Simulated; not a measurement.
# Be4TeAs: one candidate of a structure search, part 2 of 4

Where does this trial cell of Be4TeAs go when cell and atoms are let free, and does the end survive a random kick?

DFT PBE, scalar-relativistic, plane waves, PAW. Earlier steps stand in the parts before.

### 4 Full relaxation

The end of the coarse run is made exact in the group found at a tolerance of 0.06 Å and reduced to its primitive cell.

input.yaml reads:

```yaml
crystal:
  lattice:
    - [5.1095723657, 0.0, 0.0]
    - [0.0, 5.1095723657, 0.0]
    - [0.0, 0.0, 5.1095723657]
  atoms:
    - { symbol: Be, position: [0.2621575999, 0.2621575999, 0.2621575999] }
    - { symbol: Be, position: [0.7378424001, 0.7378424001, 0.2621575999] }
    - { symbol: Be, position: [0.7378424001, 0.2621575999, 0.7378424001] }
    - { symbol: Be, position: [0.2621575999, 0.7378424001, 0.7378424001] }
    - { symbol: Te, position: [0.0, 0.0, 0.0] }
    - { symbol: As, position: [0.5, 0.5, 0.5] }
basis:
  ecutwfc: 420
kpoints:
  mp_grid: { grid: [8, 8, 8] }
hamiltonian:
  xc: pbe
scf:
  occupations: { method: gaussian, width: 0.1 }
output:
  forces: true
  stress: true
  eigenvalues: true
  write_density: true
  write_potential: true
  elf: true
  volumetric_format: npy
relax:
  adjacent_minimum: "off"
  f_tol: 0.01
  max_steps: 80
  cell: { stress_tol: 0.05 }
```

Run with:

```bash
> dft run input.yaml --threads 1 --pin off --max-ram 2048MiB --backend cpu --events-out ev --progress --plain --runs-dir out
```

Output:

```text
Warning: RAYON_NUM_THREADS=1 ignored (pool sized by the plan → 1); use --threads N
Engine: dft, x86_64-unknown-linux-gnu
Pseudopotentials: kind: paw
Pseudopotential: Be, paw, valence charge 2, recommended cutoff 420 eV (normal), Be.paw
Pseudopotential: Te, paw, valence charge 16, recommended cutoff 420 eV (normal), Te.paw
Pseudopotential: As, paw, valence charge 15, recommended cutoff 420 eV (normal), As.paw
Functional definition: PBE
  parameter kappa = 0.804
  parameter beta = 0.06672455060314922
  exchange = pbe_x(kappa = kappa, mu = beta*pi^2/3)
  correlation = pbe_c(beta = beta)
Crystal: 6 atoms, lattice volume = 133.399 Å³
Basis set: ecut = 420 eV, 2553 PW (Γ), exchange–correlation on 72×72×72 points (8 copies of the dense FFT grid, shifted against one another)
Bands: 26, of which v1, the nominal top of the filled ones, is band 20 counted from 1 (19 counted from 0)
Symmetry: 24 space group operations
Space group: P-43m (ITA 215), of the structure as read, at distance tolerance 5.1e-5 Å
k-points: 35 of 512 (time reversal used)
Non-local potential: Be, projectors of the file, l = 0: 2, l = 1: 2, l = 2: 1
Non-local potential: Te, projectors of the file, l = 0: 2, l = 1: 2, l = 2: 2, l = 3: 2
Non-local potential: As, projectors of the file, l = 0: 2, l = 1: 2, l = 2: 3, l = 3: 1
PAW form: soft (Blöchl's): semilocal exchange-correlation on the pseudo side does not see the compensation charge
PAW one-centre angular grid: Be, 110 points (default); XC on 64 Gauss nodes
PAW one-centre angular grid: Te, 590 points (default); XC on 64 Gauss nodes
PAW one-centre angular grid: As, 590 points (default); XC on 64 Gauss nodes
Initial density: superposition of atomic densities (neutral atoms: chi_scale 0, normalization atom), corrected by the library's trained network
Initial wavefunctions: pseudopotential atomic-orbital guess
Functional: x = pbe(κ = 0.804, μ = 0.2195149727645171), c = pbe(β = 0.06672455060314922)
SCF iter   1: F=—  HF=-12201.445090 eV  |F-HF|=—  |Δ(HF+E_count)|=         —  Δρ=2.25e-3  dr2=1.48e-2  ethr=1.77e-3  ⟨swp⟩=7.1  Hψ=4752  notcnv=0  defer=1
preconditioner: auto → Kerker (q_TF=auto, 2.223 Å⁻¹)  [metal: Δε(μ)=0.047 eV  Ē_g=7.558 eV  σ=0.100 eV  W_gap=0.25  n_scr=26 (ndim 8)  ℏωp=14.0 eV  f_vac=0.000  D(μ)=3.53/eV (n_scr^D=26)]
SCF iter   2: F=—  HF=-12201.445694 eV  |F-HF|=—  |Δ(HF+E_count)|=   6.04e-4  Δρ=1.49e-3  dr2=7.78e-3  ethr=3.79e-5  ⟨swp⟩=2.4  Hψ=1621  notcnv=0  defer=1
SCF iter   3: F=—  HF=-12201.446801 eV  |F-HF|=—  |Δ(HF+E_count)|=   1.11e-3  Δρ=6.11e-4  dr2=9.43e-4  ethr=2.00e-5  ⟨swp⟩=3.0  Hψ=1633  notcnv=0  defer=1
SCF iter   4: F=—  HF=-12201.446296 eV  |F-HF|=—  |Δ(HF+E_count)|=   5.05e-4  Δρ=3.22e-4  dr2=1.76e-4  ethr=2.42e-6  ⟨swp⟩=2.1  Hψ=1410  notcnv=0  defer=1
SCF iter   5: F=—  HF=-12201.446296 eV  |F-HF|=—  |Δ(HF+E_count)|=   2.89e-7  Δρ=9.23e-5  dr2=1.91e-5  ethr=4.52e-7  ⟨swp⟩=2.0  Hψ=1529  notcnv=0  defer=1
SCF iter   6: F=—  HF=-12201.446352 eV  |F-HF|=—  |Δ(HF+E_count)|=   5.55e-5  Δρ=4.91e-5  dr2=3.44e-6  ethr=4.89e-8  ⟨swp⟩=2.0  Hψ=1387  notcnv=0  defer=1
SCF iter   7: F=—  HF=-12201.446354 eV  |F-HF|=—  |Δ(HF+E_count)|=   2.82e-6  Δρ=1.43e-5  dr2=3.14e-7  ethr=8.82e-9  ⟨swp⟩=2.0  Hψ=1386  notcnv=0  defer=1
SCF iter   8: F=-12201.446355 eV  HF=-12201.446355 eV  |F-HF|=4.29e-9  |Δ(HF+E_count)|=   1.88e-7  Δρ=2.50e-6  dr2=8.74e-9  ethr=2.56e-10  ⟨swp⟩=13.8  Hψ=6692  notcnv=0
SCF 1 converged in 8 iterations: F = -12201.446355 eV  dr2 = 8.74e-9
relax step   1: F+E_penalty+E_count = -12201.44635454 eV  Δ(F+E_penalty+E_count) = +0.000e0 eV  max|allowed force component| = 9.096e-3 eV/Å  Δτ_max = 0.0000 Å  P = -0.200 GPa  Ω = 133.399 Å³  (8 SCF iters, dr2 threshold 1.00e-7 eV, accepted)
Crystal: 6 atoms, lattice volume = 132.797 Å³
Initial density: handed on by an earlier stage of this run
Initial wavefunctions: those handed on with the density
iter 1 solved again at ethr=2.64e-7 eV; its pass at ethr=3.10e-3 eV (dr2=1.03e-4 eV) is discarded
SCF iter   1: F=—  HF=-12201.446807 eV  |F-HF|=—  |Δ(HF+E_count)|=         —  Δρ=2.50e-4  dr2=1.04e-4  ethr=2.64e-7  ⟨swp⟩=2.7  Hψ=4762  notcnv=0
preconditioner: auto → Kerker (q_TF=auto, 2.224 Å⁻¹)  [metal: Δε(μ)=0.105 eV  Ē_g=7.585 eV  σ=0.100 eV  W_gap=0.44  n_scr=26 (ndim 8)  ℏωp=14.0 eV  f_vac=0.000  D(μ)=3.48/eV (n_scr^D=26)]
SCF iter   2: F=—  HF=-12201.446788 eV  |F-HF|=—  |Δ(HF+E_count)|=   1.90e-5  Δρ=1.52e-4  dr2=4.31e-5  ethr=2.64e-7  ⟨swp⟩=1.0  Hψ=910  notcnv=0
SCF iter   3: F=—  HF=-12201.446845 eV  |F-HF|=—  |Δ(HF+E_count)|=   5.68e-5  Δρ=2.62e-5  dr2=1.47e-6  ethr=1.10e-7  ⟨swp⟩=2.0  Hψ=1151  notcnv=0
SCF iter   4: F=—  HF=-12201.446845 eV  |F-HF|=—  |Δ(HF+E_count)|=   2.29e-7  Δρ=1.25e-5  dr2=2.87e-7  ethr=3.77e-9  ⟨swp⟩=2.1  Hψ=1386  notcnv=0
SCF iter   5: F=-12201.446845 eV  HF=-12201.446845 eV  |F-HF|=1.90e-8  |Δ(HF+E_count)|=   2.34e-8  Δρ=4.54e-6  dr2=2.26e-8  ethr=2.56e-10  ⟨swp⟩=9.9  Hψ=6022  notcnv=0
SCF 2 converged in 5 iterations: F = -12201.446845 eV  dr2 = 2.26e-8
  Residual-converged pass: ⟨swp⟩=1.0  Hψ=1051  notcnv=0  max |occ|·‖R‖ = 7.1e-9 eV (tolerance 1.0e-8 eV)  dr2=2.26e-8  dr2_onsite=7.26e-9  max |Δocc| = 9.3e-12
relax step   2: F+E_penalty+E_count = -12201.44684479 eV  Δ(F+E_penalty+E_count) = -4.903e-4 eV  max|allowed force component| = 8.166e-3 eV/Å  Δτ_max = 0.0022 Å  P = -0.018 GPa  Ω = 132.797 Å³  energy of the carried Pulay correction = +6.970e-5 eV  (5 SCF iters, dr2 threshold 9.98e-8 eV, accepted)
Initial wavefunctions: pseudopotential atomic-orbital guess (no wavefunctions were taken with the density)
iter 1 solved again at ethr=4.71e-7 eV; its pass at ethr=3.10e-3 eV (dr2=1.84e-4 eV) is discarded
SCF iter   1: F=—  HF=-12201.446711 eV  |F-HF|=—  |Δ(HF+E_count)|=         —  Δρ=5.81e-6  dr2=3.02e-8  ethr=4.71e-7  ⟨swp⟩=3.1  Hψ=6962  notcnv=0
eigensolver tolerance schedule: the retry pair's looser diagonalisation over-reported the residual by 6091.85 of it (diagonalisation noise at 12.58 of the residual, at the tolerance the schedule requests for it); recorded, not acted on — ethr = c·dr2/N_el stays at c = 1.0e-1
preconditioner: auto → Kerker (q_TF=auto, 2.224 Å⁻¹)  [metal: Δε(μ)=0.106 eV  Ē_g=7.585 eV  σ=0.100 eV  W_gap=0.45  n_scr=26 (ndim 8)  ℏωp=14.0 eV  f_vac=0.000  D(μ)=3.48/eV (n_scr^D=26)]
SCF iter   2: F=—  HF=-12201.446779 eV  |F-HF|=—  |Δ(HF+E_count)|=   6.77e-5  Δρ=3.18e-6  dr2=9.85e-9  ethr=7.74e-11  ⟨swp⟩=3.2  Hψ=1944  notcnv=0
SCF iter   3: F=—  HF=-12201.446779 eV  |F-HF|=—  |Δ(HF+E_count)|=   1.54e-8  Δρ=1.20e-6  dr2=2.08e-9  ethr=2.53e-11  ⟨swp⟩=2.0  Hψ=1180  notcnv=0
SCF iter   4: F=—  HF=-12201.446779 eV  |F-HF|=—  |Δ(HF+E_count)|=   2.89e-9  Δρ=2.83e-7  dr2=1.65e-10  ethr=5.34e-12  ⟨swp⟩=2.0  Hψ=1251  notcnv=0
SCF iter   5: F=-12201.446779 eV  HF=-12201.446779 eV  |F-HF|=2.55e-11  |Δ(HF+E_count)|=  1.15e-10  Δρ=8.48e-8  dr2=1.50e-11  ethr=1.00e-12  ⟨swp⟩=7.9  Hψ=4715  notcnv=0
SCF 3 converged in 5 iterations: F = -12201.446779 eV  dr2 = 1.50e-11
relax step   3: F+E_penalty+E_count = -12201.44677856 eV  Δ(F+E_penalty+E_count) = +6.623e-5 eV  max|allowed force component| = 8.173e-3 eV/Å  Δτ_max = 0.0000 Å  P = -0.019 GPa  Ω = 132.797 Å³  stress off target by 1.88e-2 GPa  SCF on the basis re-selected at this cell (its energy is not comparable with the rows above)  (5 SCF iters)
basis re-selected at this cell: Δ(F+E_penalty+E_count) = +6.623e-5 eV, ΔP = -0.000 GPa vs the last step (what re-selecting the basis moved, of the pressure what is left beyond the Pulay correction that the steps carried, after the strain that the cell walked since its last selection, with what the two solves' SCF thresholds leave and, on support functions, any second-order correction that the steps lacked; it is no measure of the basis error at this ecutwfc). This SCF's stress stands 1.88e-2 GPa from its target on what of the cell is left free (relax.cell.stress_tol is 5.00e-2 GPa) and its largest allowed force component is 8.17e-3 eV/Å (relax.f_tol is 1.00e-2 eV/Å): within both
SCF converged after 5 iterations
Free energy (F): -12201.446779 eV
Harris-Foulkes:  -12201.446779 eV  (|F-HF|=2.55e-11)
Internal energy: -12201.429379 eV  (E = F + TS)
E sigma→0 (E₀):  -12201.438079 eV
Entropy (-TS):   -0.017399 eV (-2.900 meV/atom)
Fermi energy:    5.589879 eV
--- Per-component energies (eV) ---
  E_band       = -637.914424
  E_kinetic    = 350.717614
  E_local      = -4123.336206  (includes V_loc(G=0)·N_el)
  E_nonlocal   = -960.156110
  E_hartree    = 2252.807010
  E_xc         = -273.738590
  E_vxc        = -255.129983  (∫ρ·V_xc dr)
  E_paw        = -6736.930670  (= ΣΔE_a)
  E_vpaw       = -155.623332  (= ΣTr[D̂ρ^β])
  E_aug_tail   = -0.000186  (compensation charges beyond the density's cutoff)
  E_ewald      = -2710.792241
  E_smearing   = -0.017399  (= −TS)
  E_closure    = -0.000000  (closes the sum)
  Σ components = -12201.446779   (vs F -12201.446779, Δ=0.00e0)
--- Forces (eV/Å), atoms counted from 1 ---
  atom   1  Be     0.00817344     0.00817344     0.00817344
  atom   2  Be    -0.00817344    -0.00817344     0.00817344
  atom   3  Be    -0.00817344     0.00817344    -0.00817344
  atom   4  Be     0.00817344    -0.00817344    -0.00817344
  atom   5  Te     0.00000000     0.00000000    -0.00000000
  atom   6  As     0.00000000     0.00000000    -0.00000000
  max |Σ_I F_I| component: 1.49e-17 eV/Å
--- Stress (GPa, compression-positive) ---
       -0.018837       0.000000      -0.000000
        0.000000      -0.018837       0.000000
       -0.000000       0.000000      -0.018837
  P = ⅓ Tr σ = -0.0188 GPa (-0.188 kbar)
--- Band table (eV; the first three rows and the last of 35) ---
  k-point 0: bands = ["-32.8919", "-32.8919", "-32.8919", "-32.8681", "-32.8681", "-30.3662", "-30.3662", "-30.3662", "-30.3454", "-30.3454", "-7.8257", "-6.5227", "0.3034", "0.3034", "0.3034", "1.7147", "1.7147", "1.7147", "3.9873", "3.9873", "4.5140", "8.0227", "8.0227", "8.0227", "8.9385", "8.9385"]
  k-point 1: bands = ["-32.8919", "-32.8919", "-32.8919", "-32.8682", "-32.8681", "-30.3662", "-30.3662", "-30.3662", "-30.3454", "-30.3454", "-7.8078", "-6.5263", "0.1645", "0.3344", "0.3344", "1.4643", "1.6915", "1.6915", "4.0693", "4.3216", "4.8684", "7.6004", "7.7117", "7.7117", "8.9394", "8.9759"]
  k-point 2: bands = ["-32.8919", "-32.8919", "-32.8919", "-32.8682", "-32.8681", "-30.3662", "-30.3662", "-30.3662", "-30.3454", "-30.3454", "-7.7630", "-6.5370", "-0.1053", "0.4166", "0.4166", "0.9891", "1.6265", "1.6265", "4.3145", "5.1352", "5.6512", "6.7917", "7.3651", "7.3651", "8.4503", "8.4503"]
  k-point 34: bands = ["-32.8919", "-32.8919", "-32.8919", "-32.8680", "-32.8680", "-30.3662", "-30.3662", "-30.3662", "-30.3454", "-30.3454", "-7.5536", "-6.4045", "-0.2253", "-0.2253", "-0.2253", "0.5959", "0.5959", "0.5959", "6.1049", "6.1049", "6.1049", "8.7680", "8.7680", "8.7680", "8.9868", "8.9868"]
--- Relaxed structure (2 steps of the walk, 2 accepted, 1 SCFs on fresh bases) ---
  F+E_penalty+E_count = -12201.44677856 eV   max|allowed force component| = 8.173e-3 eV/Å   (the final SCF, on the basis selected at the relaxed cell)
  cell:  # Å, volume = 132.7970 Å³
    - [5.101869899547857, 1.6049416203226964e-34, -4.49383653690355e-34]
    - [1.6049416203226964e-34, 5.101869899547857, 1.925929944387236e-34]
    - [-2.567906592516314e-34, 3.209883240645393e-34, 5.101869899547857]
  atoms:
    - { symbol: Be, position: [0.26191313493913987, 0.26191313493913987, 0.26191313493913987] }
    - { symbol: Be, position: [0.73808686506086, 0.73808686506086, 0.26191313493913987] }
    - { symbol: Be, position: [0.73808686506086, 0.26191313493913987, 0.73808686506086] }
    - { symbol: Be, position: [0.26191313493913987, 0.73808686506086, 0.73808686506086] }
    - { symbol: Te, position: [-2.829205250818076e-20, -2.121903938113558e-20, -2.8292052508180777e-20] }
    - { symbol: As, position: [0.49999999999999994, 0.49999999999999994, 0.49999999999999994] }
```

It took 19 s on 1 thread of Intel Xeon 6975P-C (Granite Rapids), shared host; peak memory 0.49 GiB.

Step by step:

| step | E - E(step 1) (eV/cell) | largest force component (eV/Å) | pressure (GPa) | volume (Å³) |
| --- | --- | --- | --- | --- |
| 1 | 0.0000 | 0.0091 | -0.20 | 133.40 |
| 2 | -0.0005 | 0.0082 | -0.02 | 132.80 |
| 3 | -0.0004 | 0.0082 | -0.02 | 132.80 |

Step 1 is the start. Step 3 repeats the geometry before it on a plane-wave basis chosen anew for that cell, so its energy need not be comparable with the rows above.

|  | before | after | change |
| --- | --- | --- | --- |
| a (Å) | 5.110 | 5.102 | -0.2 % |
| b (Å) | 5.110 | 5.102 | -0.2 % |
| c (Å) | 5.110 | 5.102 | -0.2 % |
| volume (Å³/atom) | 22.23 | 22.13 | -0.5 % |
| shortest distance (Å) | 2.105 | 2.104 | 0.0 % |
| space group (0.01 Å) | P-43m | P-43m | same |

The run keeps the 24 symmetry operations of the start, so it could not have lowered the symmetry.

Density in a lattice plane of the grid's cell (edges 5.10 and 5.10 Å, at 0.262 of the third edge), which holds Be.

Ten even steps from ' ' (0.03 e/Å³) to '@' (0.31 e/Å³):
```
##**++==--::....            ....::--==++**######
**++==--::..              ....::--==++**########
++==::::..              ..::::----==++##%%%%##**
--::....              ..::----==------++####**++
::....              ..::--==++++==....--++++++--
....              ..::--==**####**--::::--==--::
..              ..::--==**##@@@@%%**====----::..
            ....::--==**##@@@@@@@@##++==--::....
          ....::--++**##%%@@@@%%##**==--::....  
      ....::--==++##%%@@@@@@%%##++==--::....    
    ....::--==**##%%@@@@%%##**++--::....        
  ....::--==++##@@@@@@@@##**==--::....          
....::----====**%%@@@@##**==--::..              
..::--==--::::--**####**==--::..              ..
::--++++++--....==++++==--::..              ....
--++**####++------==----::..              ....::
++**##%%%%##++==----::::..              ..::::==
**########**++==--::....              ..::--==++
########**++==--::....            ....::--==++**
####**++==--::....              ....::--==++**##
```
Columns run along the first of these edges and rows up along the second, over one cell in 24 and 20 even steps from the bottom left corner. Atoms in the plane (fractional): Be at (0.26, 0.26), Be at (0.74, 0.74).

ELF in the same plane.

Values, 12 rows by 12 columns:
```
0.60 0.48 0.33 0.18 0.11 0.13 0.24 0.35 0.38 0.56 0.74 0.73
0.58 0.33 0.14 0.05 0.05 0.13 0.33 0.36 0.11 0.16 0.60 0.74
0.45 0.18 0.05 0.03 0.06 0.22 0.52 0.52 0.05 0.00 0.16 0.56
0.29 0.11 0.05 0.06 0.15 0.38 0.67 0.78 0.43 0.05 0.11 0.38
0.23 0.13 0.13 0.22 0.38 0.52 0.67 0.80 0.78 0.52 0.36 0.35
0.21 0.24 0.33 0.52 0.67 0.67 0.64 0.67 0.67 0.52 0.33 0.24
0.23 0.35 0.36 0.52 0.78 0.80 0.67 0.52 0.38 0.22 0.13 0.13
0.29 0.38 0.11 0.05 0.43 0.78 0.67 0.38 0.15 0.06 0.05 0.11
0.45 0.56 0.16 0.00 0.05 0.52 0.52 0.22 0.06 0.03 0.05 0.18
0.58 0.74 0.60 0.16 0.11 0.36 0.33 0.13 0.05 0.05 0.14 0.33
0.60 0.73 0.74 0.56 0.38 0.35 0.24 0.13 0.11 0.18 0.33 0.48
0.58 0.60 0.58 0.45 0.29 0.23 0.21 0.23 0.29 0.45 0.58 0.60
```
Columns run along the first of these edges and rows up along the second, over one cell in 12 and 12 even steps from the bottom left corner. Atoms in the plane (fractional): Be at (0.26, 0.26), Be at (0.74, 0.74).

Both are smooth fields of the valence electrons: close to the nuclei they are not physical.

The highest ELF values outside the cores: 0.90 on the Be–As line, 0.9 Å from Be; 0.89 on the Be–Te line, 1.0 Å from Be.

### 5 Variant: mp_grid.grid [12, 12, 12], occupations.width 0.05, dr2_threshold 1.0e-11

input.yaml reads:

```yaml
crystal:
  lattice:
    - [5.1018698995, 0.0, 0.0]
    - [0.0, 5.1018698995, 0.0]
    - [0.0, 0.0, 5.1018698995]
  atoms:
    - { symbol: Be, position: [0.2619131349, 0.2619131349, 0.2619131349] }
    - { symbol: Be, position: [0.7380868651, 0.7380868651, 0.2619131349] }
    - { symbol: Be, position: [0.7380868651, 0.2619131349, 0.7380868651] }
    - { symbol: Be, position: [0.2619131349, 0.7380868651, 0.7380868651] }
    - { symbol: Te, position: [0.0, 0.0, 0.0] }
    - { symbol: As, position: [0.5, 0.5, 0.5] }
basis:
  ecutwfc: 420
kpoints:
  mp_grid: { grid: [12, 12, 12] }
hamiltonian:
  xc: pbe
scf:
  occupations: { method: gaussian, width: 0.05 }
  convergence: { dr2_threshold: 1.0e-11 }
output:
  forces: true
  eigenvalues: true
  stress: true
```

Run with:

```bash
> dft run input.yaml --threads 1 --pin off --max-ram 2048MiB --backend cpu --events-out ev --progress --plain --runs-dir out
```

Output, cut to the lines that bear on the results:

```text
Warning: RAYON_NUM_THREADS=1 ignored (pool sized by the plan → 1); use --threads N
[...]
[... 5 set-up lines as earlier in the session ...]
[...]
Crystal: 6 atoms, lattice volume = 132.797 Å³
[...]
  atom   3  Be    -0.00738463     0.00738463    -0.00738463
  atom   4  Be     0.00738463    -0.00738463    -0.00738463
  atom   5  Te    -0.00000000     0.00000000    -0.00000000
  atom   6  As    -0.00000000     0.00000000    -0.00000000
[...]
--- Stress (GPa, compression-positive) ---
        0.012784       0.000000       0.000000
       -0.000000       0.012784       0.000000
       -0.000000       0.000000       0.012784
  P = ⅓ Tr σ = 0.0128 GPa (0.128 kbar)
--- Band table (eV; the first three rows and the last of 84) ---
[... band rows left out ...]
[...]
```

It took 16 s on 1 thread of Intel Xeon 6975P-C (Granite Rapids), shared host; peak memory 0.57 GiB.

```tsv
run	ending	energy change	pressure (GPa)	gap (eV)	force (eV/Å)	cycles	time
step 4	converged	0	0.0	0.00	0.01	-	19 s
variant	converged	-0.5 meV/atom (σ→0)	0.0	0.00	0.01	11	16 s
```

Changing the k-point mesh, smearing and convergence setting moves the energy by -0.5 meV/atom (σ→0 values). More than one kind of setting changed, and this run alone doesn't tell their shares apart.

### 6 Kick test: the unmoved cell on a coarse mesh

input.yaml reads:

```yaml
crystal:
  lattice:
    - [5.1018698995, 0.0, 0.0]
    - [0.0, 5.1018698995, 0.0]
    - [0.0, 0.0, 10.2037397991]
  atoms:
    - { symbol: Be, position: [0.2619131349, 0.2619131349, 0.1309565675] }
    - { symbol: Be, position: [0.2619131349, 0.2619131349, 0.6309565675] }
    - { symbol: Be, position: [0.7380868651, 0.7380868651, 0.1309565675] }
    - { symbol: Be, position: [0.7380868651, 0.7380868651, 0.6309565675] }
    - { symbol: Be, position: [0.7380868651, 0.2619131349, 0.3690434325] }
    - { symbol: Be, position: [0.7380868651, 0.2619131349, 0.8690434325] }
    - { symbol: Be, position: [0.2619131349, 0.7380868651, 0.3690434325] }
    - { symbol: Be, position: [0.2619131349, 0.7380868651, 0.8690434325] }
    - { symbol: Te, position: [0.0, 1.0, 0.5] }
    - { symbol: Te, position: [0.0, 0.0, 0.0] }
    - { symbol: As, position: [0.5, 0.5, 0.25] }
    - { symbol: As, position: [0.5, 0.5, 0.75] }
basis:
  ecutwfc: 420
kpoints:
  mp_grid: { grid: [4, 4, 2] }
hamiltonian:
  xc: pbe
scf:
  occupations: { method: gaussian, width: 0.2 }
  lower_state_search: "off"
output:
  forces: true
  stress: true
  eigenvalues: true
```

Run with:

```bash
> dft run input.yaml --threads 1 --pin off --max-ram 2048MiB --backend cpu --events-out ev --progress --plain --runs-dir out
```

Output, cut to the lines that bear on the results:

```text
Warning: RAYON_NUM_THREADS=1 ignored (pool sized by the plan → 1); use --threads N
[...]
[... 5 set-up lines as earlier in the session ...]
[...]
Crystal: 12 atoms, lattice volume = 265.594 Å³
[...]
  atom   5  Be     0.00357852    -0.00357852     0.00357904
  atom   6  Be     0.00357852    -0.00357852     0.00357904
  atom   7  Be    -0.00357852     0.00357852     0.00357904
  atom   8  Be    -0.00357852     0.00357852     0.00357904
[...]
--- Stress (GPa, compression-positive) ---
        0.088331       0.000000       0.000000
        0.000000       0.088331       0.000000
        0.000000      -0.000000       0.088332
  P = ⅓ Tr σ = 0.0883 GPa (0.883 kbar)
--- Band table (eV; the first three rows and the last of 12) ---
[...]
```

It took 6.3 s on 1 thread of Intel Xeon 6975P-C (Granite Rapids), shared host; peak memory 0.54 GiB.

The cell holds 12 atoms, 2 times the relaxed one.

[end of part 2 of 4]
